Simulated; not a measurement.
# GeH₅NSi: an energy map over two coordinates, part 2 of 2

How does the energy of GeH₅NSi, SMILES [SiH2]=[N][GeH3] change over two coordinates at once? A grid of runs gives the map.

RHF/def2-TZVP. Earlier steps stand in the parts before.

**7. All points together**

225 points were computed. Energies in kJ/mol, from the relaxed molecule at the same level:

```
change of the bonds Si1–N2, Si1–H4, Si1–H5, all alike (Å) ↓, umbrella angle at Si1 (between each of its bonds and their common axis; 90 is planar) (°) →  66.0  69.4  72.9  76.3  79.7  83.1  86.6  90.0  93.4  96.9  100.3  103.7  107.1  110.6  114.0
                                                                                                                                                   0.254   312   290   269   253   239   229   223   221   223   229    239    253    269    290    312
                                                                                                                                                   0.224   279   255   232   214   199   188   181   179   181   188    199    214    232    255    279
                                                                                                                                                   0.195   250   223   199   179   163   151   144   142   144   151    163    179    199    223    250
                                                                                                                                                   0.165   222   193   167   146   129   116   108   106   108   116    129    146    167    193    222
                                                                                                                                                   0.135   198   167   139   116    98    85    77    74    77    85     98    116    139    167    198
                                                                                                                                                   0.105   179   145   116    91    72    58    50    47    50    58     72     91    116    145    179
                                                                                                                                                   0.075   164   129    97    72    52    37    28    25    28    37     52     72     97    129    164
                                                                                                                                                   0.045   156   119    85    59    37    22    12     9    12    22     37     59     85    119    156
                                                                                                                                                   0.015   155   116    81    52    30    14     4     1     4    14     30     52     81    115    155
                                                                                                                                                  −0.015   162   121    84    55    31    15     4     1     4    15     31     55     84    121    162
                                                                                                                                                  −0.045   179   135    97    66    42    25    14    11    14    25     42     66     97    135    179
                                                                                                                                                  −0.075   206   161   121    89    64    46    35    32    35    46     64     89    121    161    206
                                                                                                                                                  −0.105   247   200   158   125    99    80    69    65    69    80     99    125    158    200    247
                                                                                                                                                  −0.135   302   253   209   175   148   129   117   113   117   129    148    175    209    253    302
                                                                                                                                                  −0.165   373   322   277   242   214   194   182   178   182   194    214    242    277    322    373
```

On the same grid, dipole moment (D):

| change of the bonds Si1–N2, Si1–H4, Si1–H5, all alike (Å) ↓, umbrella angle at Si1 (between each of its bonds and their common axis; 90 is planar) (°) → | 66.0 | 69.4 | 72.9 | 76.3 | 79.7 | 83.1 | 86.6 | 90.0 | 93.4 | 96.9 | 100.3 | 103.7 | 107.1 | 110.6 | 114.0 |
| --- | --- | --- | --- | --- | --- | --- | --- | --- | --- | --- | --- | --- | --- | --- | --- |
| 0.254 | 1.67 | 2.14 | 2.58 | 2.94 | 3.21 | 3.40 | 3.51 | 3.55 | 3.51 | 3.40 | 3.21 | 2.94 | 2.58 | 2.14 | 1.67 |
| 0.224 | 1.81 | 2.24 | 2.63 | 2.94 | 3.18 | 3.34 | 3.43 | 3.46 | 3.43 | 3.34 | 3.18 | 2.94 | 2.63 | 2.24 | 1.81 |
| 0.195 | 1.92 | 2.32 | 2.67 | 2.94 | 3.14 | 3.27 | 3.35 | 3.38 | 3.35 | 3.27 | 3.14 | 2.94 | 2.67 | 2.32 | 1.92 |
| 0.165 | 2.03 | 2.39 | 2.69 | 2.92 | 3.09 | 3.21 | 3.27 | 3.29 | 3.27 | 3.21 | 3.09 | 2.92 | 2.69 | 2.39 | 2.03 |
| 0.135 | 2.12 | 2.44 | 2.71 | 2.90 | 3.04 | 3.13 | 3.19 | 3.20 | 3.19 | 3.13 | 3.04 | 2.90 | 2.71 | 2.44 | 2.12 |
| 0.105 | 2.19 | 2.48 | 2.71 | 2.87 | 2.99 | 3.06 | 3.10 | 3.11 | 3.10 | 3.06 | 2.99 | 2.87 | 2.71 | 2.48 | 2.19 |
| 0.075 | 2.26 | 2.51 | 2.71 | 2.84 | 2.93 | 2.99 | 3.02 | 3.03 | 3.02 | 2.99 | 2.93 | 2.84 | 2.71 | 2.51 | 2.26 |
| 0.045 | 2.31 | 2.53 | 2.69 | 2.80 | 2.87 | 2.91 | 2.93 | 2.94 | 2.93 | 2.91 | 2.87 | 2.80 | 2.69 | 2.53 | 2.31 |
| 0.015 | 2.36 | 2.54 | 2.68 | 2.76 | 2.81 | 2.83 | 2.84 | 2.85 | 2.84 | 2.83 | 2.81 | 2.76 | 2.68 | 2.54 | 2.36 |
| −0.015 | 2.39 | 2.55 | 2.66 | 2.72 | 2.75 | 2.76 | 2.76 | 2.76 | 2.76 | 2.76 | 2.75 | 2.72 | 2.66 | 2.55 | 2.39 |
| −0.045 | 2.42 | 2.55 | 2.63 | 2.67 | 2.68 | 2.68 | 2.67 | 2.67 | 2.67 | 2.68 | 2.68 | 2.67 | 2.63 | 2.55 | 2.42 |
| −0.075 | 2.45 | 2.55 | 2.61 | 2.63 | 2.62 | 2.60 | 2.59 | 2.59 | 2.59 | 2.60 | 2.62 | 2.63 | 2.61 | 2.55 | 2.45 |
| −0.105 | 2.46 | 2.55 | 2.58 | 2.58 | 2.56 | 2.53 | 2.51 | 2.50 | 2.51 | 2.53 | 2.56 | 2.58 | 2.58 | 2.55 | 2.46 |
| −0.135 | 2.48 | 2.54 | 2.55 | 2.53 | 2.49 | 2.46 | 2.43 | 2.42 | 2.43 | 2.46 | 2.49 | 2.53 | 2.55 | 2.54 | 2.48 |
| −0.165 | 2.49 | 2.53 | 2.52 | 2.48 | 2.43 | 2.38 | 2.35 | 2.34 | 2.35 | 2.38 | 2.43 | 2.48 | 2.52 | 2.53 | 2.49 |

On the same grid, largest force on an atom (eV/Å):

```
change of the bonds Si1–N2, Si1–H4, Si1–H5, all alike (Å) ↓, umbrella angle at Si1 (between each of its bonds and their common axis; 90 is planar) (°) →  66.0  69.4  72.9  76.3  79.7  83.1  86.6  90.0  93.4  96.9  100.3  103.7  107.1  110.6  114.0
                                                                                                                                                   0.254   7.1   7.1   7.5   7.8   8.1   8.3   8.4   8.4   8.4   8.3    8.1    7.8    7.5    7.1    7.1
                                                                                                                                                   0.224   7.0   6.8   7.1   7.4   7.7   7.8   7.9   8.0   7.9   7.8    7.7    7.4    7.1    6.8    7.0
                                                                                                                                                   0.195   6.9   6.6   6.6   6.9   7.1   7.3   7.4   7.4   7.4   7.3    7.1    6.9    6.6    6.6    6.9
                                                                                                                                                   0.165   6.6   6.4   5.9   6.2   6.5   6.6   6.7   6.8   6.7   6.6    6.5    6.2    5.9    6.4    6.6
                                                                                                                                                   0.135   6.3   6.0   5.6   5.4   5.7   5.8   5.9   5.9   5.9   5.8    5.7    5.4    5.6    6.0    6.3
                                                                                                                                                   0.105   5.8   5.5   5.1   4.6   4.7   4.9   4.9   5.0   4.9   4.9    4.7    4.6    5.1    5.5    5.8
                                                                                                                                                   0.075   5.2   5.0   4.6   4.1   3.6   3.7   3.8   3.8   3.8   3.7    3.6    4.1    4.6    5.0    5.2
                                                                                                                                                   0.045   4.6   4.4   4.0   3.4   2.9   2.4   2.4   2.5   2.4   2.4    2.9    3.4    4.0    4.4    4.6
                                                                                                                                                   0.015   3.9   3.7   3.3   2.9   2.3   1.6   0.9   0.9   0.9   1.6    2.3    2.9    3.3    3.7    3.9
                                                                                                                                                  −0.015   3.5   3.3   2.9   2.5   2.0   1.5   1.0   1.0   1.0   1.5    2.0    2.5    2.9    3.3    3.5
                                                                                                                                                  −0.045   4.8   4.4   4.0   3.7   3.4   3.2   3.1   3.1   3.1   3.2    3.4    3.7    4.0    4.4    4.8
                                                                                                                                                  −0.075   7.3   6.8   6.4   6.1   5.9   5.7   5.6   5.6   5.6   5.7    5.9    6.1    6.4    6.8    7.3
                                                                                                                                                  −0.105  10.1   9.7   9.3   9.0   8.7   8.6   8.5   8.4   8.5   8.6    8.7    9.0    9.3    9.7   10.1
                                                                                                                                                  −0.135  13.4  13.0  12.6  12.3  12.0  11.9  11.8  11.8  11.8  11.9   12.0   12.3   12.6   13.0   13.4
                                                                                                                                                  −0.165  17.2  16.8  16.4  16.1  15.8  15.7  15.6  15.6  15.6  15.7   15.8   16.1   16.4   16.8   17.2
```

**8. Results**

This closing draws on all 2 parts.

| quantity | value |
| --- | --- |
| lowest point | (90.0°, 0.015 Å), 1.1 kJ/mol |
| highest computed point | (66.0°, −0.165 Å), 372 kJ/mol above the lowest |
| dipole moment (D) | 1.67 at (66.0°, 0.254 Å) to 3.55 at (90.0°, 0.254 Å); 2.85 at the lowest point |
| largest force on an atom (eV/Å) | 0.9 at (90.0°, 0.015 Å) to 17.2 at (114.0°, −0.165 Å); 0.9 at the lowest point |
| time for the whole task | 32 min on 1 thread, shared host |

What this shows: The lowest computed point is at (90.0°, 0.015 Å), 1.1 kJ/mol from the relaxed molecule at the same level. The grid is coarse, so the lowest point of the scanned range may lie between grid points; coordinates that were held can hide deeper minima. The grid shows no other well, apart from its symmetry copies. The highest computed point, (66.0°, −0.165 Å), lies 372 kJ/mol above the lowest. Round the minimum the two coordinates are nearly uncoupled.

Hardware for the timed run behind this: one thread of Arm Neoverse N1. The machine was shared with other jobs. The program was a development build.
